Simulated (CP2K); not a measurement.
# CH7NSn (SMILES C[NH][SnH3]): revPBE-D3(BJ)/TZV2P-MOLOPT-PBE-GTH (core potential)

What is the energy change on altering one bond length of CH7NSn at revPBE-D3(BJ)/TZV2P-MOLOPT-PBE-GTH (core potential)? 

The calculation is run with CP2K 2026.2.

### Step 1. The structure to begin with

CH7NSn: 10 atoms, total charge 0, spin state singlet. SMILES: `C[NH][SnH3]`. Geometry: relaxed at PBE0-D4/def2-TZVP.

Bond lengths: C1–N2 1.451 Å, N2–Sn3 2.028 Å, C1–H4 1.095 Å, C1–H5 1.094 Å, C1–H6 1.101 Å, N2–H7 1.011 Å, Sn3–H8 1.705 Å, Sn3–H9 1.706 Å, Sn3–H10 1.718 Å. Some angles: C1–N2–Sn3 118.3°, C1–N2–H7 111.0°, Sn3–N2–H7 112.3°, N2–C1–H4 110.3°, N2–C1–H5 109.7°, N2–C1–H6 115.2°, N2–Sn3–H8 106.4°, N2–Sn3–H9 105.8°, N2–Sn3–H10 112.2°, H4–C1–H5 106.6°.

### Step 2. A single-point energy at revPBE-D3(BJ)/TZV2P-MOLOPT-PBE-GTH (core potential)

Contents of molecule.inp:

```
&GLOBAL
   PROJECT molecule
   RUN_TYPE ENERGY
   PRINT_LEVEL MEDIUM
&END GLOBAL

&FORCE_EVAL
   METHOD Quickstep
   &DFT
      BASIS_SET_FILE_NAME BASIS_MOLOPT_UZH
      POTENTIAL_FILE_NAME POTENTIAL_UZH
      CHARGE 0
      MULTIPLICITY 1
      &QS
         METHOD GPW
         EPS_DEFAULT 1.0E-10
      &END QS
      &MGRID
         CUTOFF 400
         REL_CUTOFF 50
         NGRIDS 4
      &END MGRID
      &POISSON
         PERIODIC NONE
         POISSON_SOLVER MULTIPOLE
      &END POISSON
      &SCF
         SCF_GUESS ATOMIC
         EPS_SCF 1.0E-06
         MAX_SCF 80
         ADDED_MOS 3
         &DIAGONALIZATION
            ALGORITHM STANDARD
         &END DIAGONALIZATION
         &MIXING
            METHOD BROYDEN_MIXING
            ALPHA 0.4
            NBUFFER 4
         &END MIXING
      &END SCF
      &XC
         &XC_FUNCTIONAL
            &PBE
               PARAMETRIZATION REVPBE
            &END PBE
         &END XC_FUNCTIONAL
         &VDW_POTENTIAL
            POTENTIAL_TYPE PAIR_POTENTIAL
            &PAIR_POTENTIAL
               TYPE DFTD3(BJ)
               PARAMETER_FILE_NAME dftd3.dat
               REFERENCE_FUNCTIONAL revPBE
               R_CUTOFF 15
            &END PAIR_POTENTIAL
         &END VDW_POTENTIAL
      &END XC
      &PRINT
         &MOMENTS
            PERIODIC F
            REFERENCE COM
            MAX_MOMENT 1
         &END MOMENTS
         &MO ON
            ENERGIES T
            OCCUPATION_NUMBERS T
            NDIGITS 6
            &EACH
               QS_SCF 0
            &END EACH
            ADD_LAST NUMERIC
         &END MO
         &HIRSHFELD OFF
         &END HIRSHFELD
      &END PRINT
   &END DFT
   &SUBSYS
      &CELL
         ABC [angstrom] 10.9 10.7 11.1
         PERIODIC NONE
      &END CELL
      &COORD
         C     -0.898400     0.758000    -0.879200
         N     -0.343000    -0.532900    -0.516500
         Sn     0.897300    -0.629400     1.085100
         H     -1.664200     0.637600    -1.652700
         H     -1.396800     1.201100    -0.011700
         H     -0.168200     1.494600    -1.247500
         H      0.037300    -1.004000    -1.326200
         H      1.451700    -2.239000     1.169900
         H     -0.052600    -0.195500     2.433700
         H      2.220200     0.458400     0.948000
      &END COORD
      &TOPOLOGY
         &CENTER_COORDINATES
         &END CENTER_COORDINATES
      &END TOPOLOGY
      &KIND C
         BASIS_SET TZV2P-MOLOPT-PBE-GTH-q4
         POTENTIAL GTH-PBE-q4
      &END KIND
      &KIND N
         BASIS_SET TZV2P-MOLOPT-PBE-GTH-q5
         POTENTIAL GTH-PBE-q5
      &END KIND
      &KIND Sn
         BASIS_SET TZV2P-MOLOPT-PBE-GTH-q14
         POTENTIAL GTH-PBE-q14
      &END KIND
      &KIND H
         BASIS_SET TZV2P-MOLOPT-PBE-GTH-q1
         POTENTIAL GTH-PBE-q1
      &END KIND
   &END SUBSYS
&END FORCE_EVAL
```

On the command line:

```bash
$ OMP_NUM_THREADS=1 cp2k.psmp molecule.inp > molecule.out
```

Standard output (excerpt; [...] marks lines left out):

```text
CP2K| version string:                                       CP2K version 2026.2
[...]
 GLOBAL| Method name                                                        CP2K
[...]
 GLOBAL| Run type                                                         ENERGY
[...]
 DFT| Spin restricted Kohn-Sham (RKS) calculation                            RKS
 DFT| Multiplicity                                                             1
[...]
 DFT| Charge                                                                   0
[...]
 FUNCTIONAL| PBE:
[...]
 QS| Method:                                                                 GPW
[...]
 QS| Density cutoff [a.u.]:                                                200.0
[...]
 QS| Relative density cutoff [a.u.]:                                        25.0
[...]
                             - Atoms:                                         10
[...]
                             - Spherical basis functions:                    197
[...]
 Number of electrons:                                                         30
[...]
     1 NoMix/Diag. 0.40E+00    1.6     1.19265236       -86.8760300869 -8.69E+01
[...]
    23 Broy./Diag. 0.40E+00    1.9     0.00000086       -87.3466177433 -1.15E-06
  *** SCF run converged in    23 steps ***
[...]
  Overlap energy of the core charge distribution:               0.00000098124148
  Self energy of the core charge distribution:               -155.37930386786334
  Core Hamiltonian energy:                                     46.88224371985065
  Hartree energy:                                              36.23896787454390
  Exchange-correlation energy:                                -15.07264606399094
  Dispersion energy:                                           -0.01588038706346
  Total energy:                                               -87.34661774328174
[...]
                     Mulliken Population Analysis
 #  Atom  Element  Kind  Atomic population                           Net charge
       1     C        1          3.581032                              0.418968
       2     N        2          5.567620                             -0.567620
       3     Sn       3         13.417918                              0.582082
       4     H        4          1.015633                             -0.015633
       5     H        4          1.049185                             -0.049185
       6     H        4          1.054453                             -0.054453
       7     H        4          0.985996                              0.014004
       8     H        4          1.104963                             -0.104963
       9     H        4          1.108334                             -0.108334
      10     H        4          1.114866                             -0.114866
 # Total charge                             30.000000                 -0.000000
[...]
  Dipole moment [Debye]
    X=  0.3838661E+00 Y=  0.2948525E+00 Z= -0.6041409E+00  Total=      0.7741301
 ENERGY| Total FORCE_EVAL ( QS ) energy [hartree]            -87.346617743281740
[...]
```

Wall time 43 s (1 thread of Arm Neoverse V2, shared host); peak memory 1.5 GiB.

### Step 3. The distorted shape

Contents of molecule.inp:

```
&FORCE_EVAL
  METHOD QS
  &DFT
    BASIS_SET_FILE_NAME BASIS_MOLOPT_UZH
    POTENTIAL_FILE_NAME POTENTIAL_UZH
    &QS
      METHOD GPW
      EPS_DEFAULT 1.0E-10
    &END QS
    &MGRID
      CUTOFF 400
      REL_CUTOFF 50
      NGRIDS 4
    &END MGRID
    &POISSON
      PERIODIC NONE
      POISSON_SOLVER MULTIPOLE
    &END POISSON
    &SCF
      SCF_GUESS ATOMIC
      EPS_SCF 1.0E-06
      MAX_SCF 30
      &OT
        MINIMIZER DIIS
        PRECONDITIONER FULL_ALL
      &END OT
      &OUTER_SCF
        EPS_SCF 1.0E-06
        MAX_SCF 8
      &END OUTER_SCF
    &END SCF
    &XC
      &XC_FUNCTIONAL
        &PBE
          PARAMETRIZATION REVPBE
        &END PBE
      &END XC_FUNCTIONAL
      &VDW_POTENTIAL
        POTENTIAL_TYPE PAIR_POTENTIAL
        &PAIR_POTENTIAL
          TYPE DFTD3(BJ)
          PARAMETER_FILE_NAME dftd3.dat
          REFERENCE_FUNCTIONAL revPBE
          R_CUTOFF 15
        &END PAIR_POTENTIAL
      &END VDW_POTENTIAL
    &END XC
    &PRINT
      &MOMENTS
        PERIODIC F
        REFERENCE COM
        MAX_MOMENT 1
      &END MOMENTS
      &MO_CUBES
        NLUMO 5
        NHOMO -1
        WRITE_CUBE F
      &END MO_CUBES
      &HIRSHFELD OFF
      &END HIRSHFELD
    &END PRINT
  &END DFT
  &SUBSYS
    &CELL
      ABC 12.5 11 11.1
      PERIODIC NONE
    &END CELL
    &COORD
      SCALED T
      C    0.34238920   0.59051127   0.38561261
      N    0.38682120   0.47315673   0.41828829
      Sn   0.48604520   0.46438400   0.56257658
      H    0.28112520   0.57956582   0.31592793
      H    0.30251720   0.63079309   0.46376577
      H    0.40080520   0.65747491   0.35243243
      H    0.41724520   0.43032945   0.34534234
      H    0.53039720   0.31805673   0.57021622
      H    0.41005320   0.50382945   0.68407207
      H    0.71887480   0.68194327   0.53540369
    &END COORD
    &KIND C
      BASIS_SET TZV2P-MOLOPT-PBE-GTH-q4
      POTENTIAL GTH-PBE-q4
    &END KIND
    &KIND N
      BASIS_SET TZV2P-MOLOPT-PBE-GTH-q5
      POTENTIAL GTH-PBE-q5
    &END KIND
    &KIND Sn
      BASIS_SET TZV2P-MOLOPT-PBE-GTH-q14
      POTENTIAL GTH-PBE-q14
    &END KIND
    &KIND H
      BASIS_SET TZV2P-MOLOPT-PBE-GTH-q1
      POTENTIAL GTH-PBE-q1
    &END KIND
  &END SUBSYS
&END FORCE_EVAL

&GLOBAL
  PROJECT molecule
  RUN_TYPE ENERGY
  PRINT_LEVEL MEDIUM
&END GLOBAL
```

On the command line:

```bash
$ OMP_NUM_THREADS=1 cp2k.psmp -i molecule.inp > molecule.out 2>&1
```

Standard output (excerpt; [...] marks lines left out):

```text
CP2K| version string:                                       CP2K version 2026.2
[...]
 GLOBAL| Method name                                                        CP2K
[...]
 GLOBAL| Run type                                                         ENERGY
[...]
 GENERATE| WARNING:: No connections detected for Hydrogen - Atom Nr:        10 !
 GENERATE|  Preliminary Number of Bonds generated:                             0
 GENERATE|  Achieved consistency in connectivity generation.
[...]
 DFT| Spin restricted Kohn-Sham (RKS) calculation                            RKS
 DFT| Multiplicity                                                             1
[...]
 DFT| Charge                                                                   0
[...]
 FUNCTIONAL| PBE:
[...]
 QS| Method:                                                                 GPW
[...]
 QS| Density cutoff [a.u.]:                                                200.0
[...]
 QS| Relative density cutoff [a.u.]:                                        25.0
[...]
                             - Atoms:                                         10
[...]
                             - Spherical basis functions:                    197
[...]
 Number of electrons:                                                         30
[...]
     1 OT DIIS     0.15E+00    1.8     0.19113552       -83.1242914443 -8.31E+01
[...]
    10 OT DIIS     0.15E+00    1.9     0.00000048       -87.2262302122 -5.31E-10
  *** SCF run converged in    10 steps ***
[...]
  Overlap energy of the core charge distribution:               0.00000096295984
  Self energy of the core charge distribution:               -155.37930386786334
  Core Hamiltonian energy:                                     46.72773768881336
  Hartree energy:                                              36.38413509643354
  Exchange-correlation energy:                                -14.94326743089963
  Dispersion energy:                                           -0.01553266167355
  Total energy:                                               -87.22623021222978
[...]
  Dipole moment [Debye]
    X= -0.3024385E+01 Y= -0.1560375E+01 Z= -0.1212672E+01  Total=      3.6127899
[...]
 WARNING : did not converge in ot_eigensolver
 number of iterations          299  exceeded maximum
 current gradient / target gradient   4.2060587528658106E-004  /    1.0000000000000001E-005
[...]
 HOMO - LUMO gap [eV] :    0.810216
 ENERGY| Total FORCE_EVAL ( QS ) energy [hartree]            -87.226230212229780
[...]
```

Run time: 78 s. Hardware: 1 thread of Arm Neoverse V2, shared host; peak memory 1.1 GiB.

### Step 4. Summary of results

At revPBE-D3(BJ)/TZV2P-MOLOPT-PBE-GTH (core potential):

```
                                                           quantity          value
                                          first shape: total energy   -87.34662 Eh
                                         first shape: dipole moment         0.77 D
                                           first shape: HOMO energy       -5.09 eV
                                           first shape: LUMO energy       -0.64 eV
                                         first shape: HOMO–LUMO gap        4.45 eV
                                     first shape: dispersion energy  -41.69 kJ/mol
                                      distorted shape: total energy   -87.22623 Eh
                                     distorted shape: dipole moment         3.61 D
                                       distorted shape: HOMO energy       -4.89 eV
                                       distorted shape: LUMO energy       -4.08 eV
                                     distorted shape: HOMO–LUMO gap        0.81 eV
                                 distorted shape: dispersion energy  -40.78 kJ/mol
energy change with the Sn3–H10 bond stretched from 1.718 to 3.780 Å       3.276 eV
```

One bond (distorted shape) is far stretched, which a spin-restricted single reference describes badly; a broken-symmetry solution may lie lower. With the Sn3–H10 bond stretched from 1.718 to 3.780 Å the energy rises by 3.28 eV (76 kcal/mol). The first shape isn't relaxed at this level, so the change isn't measured from a minimum. A restricted reference can't describe the breaking bond well at this length.
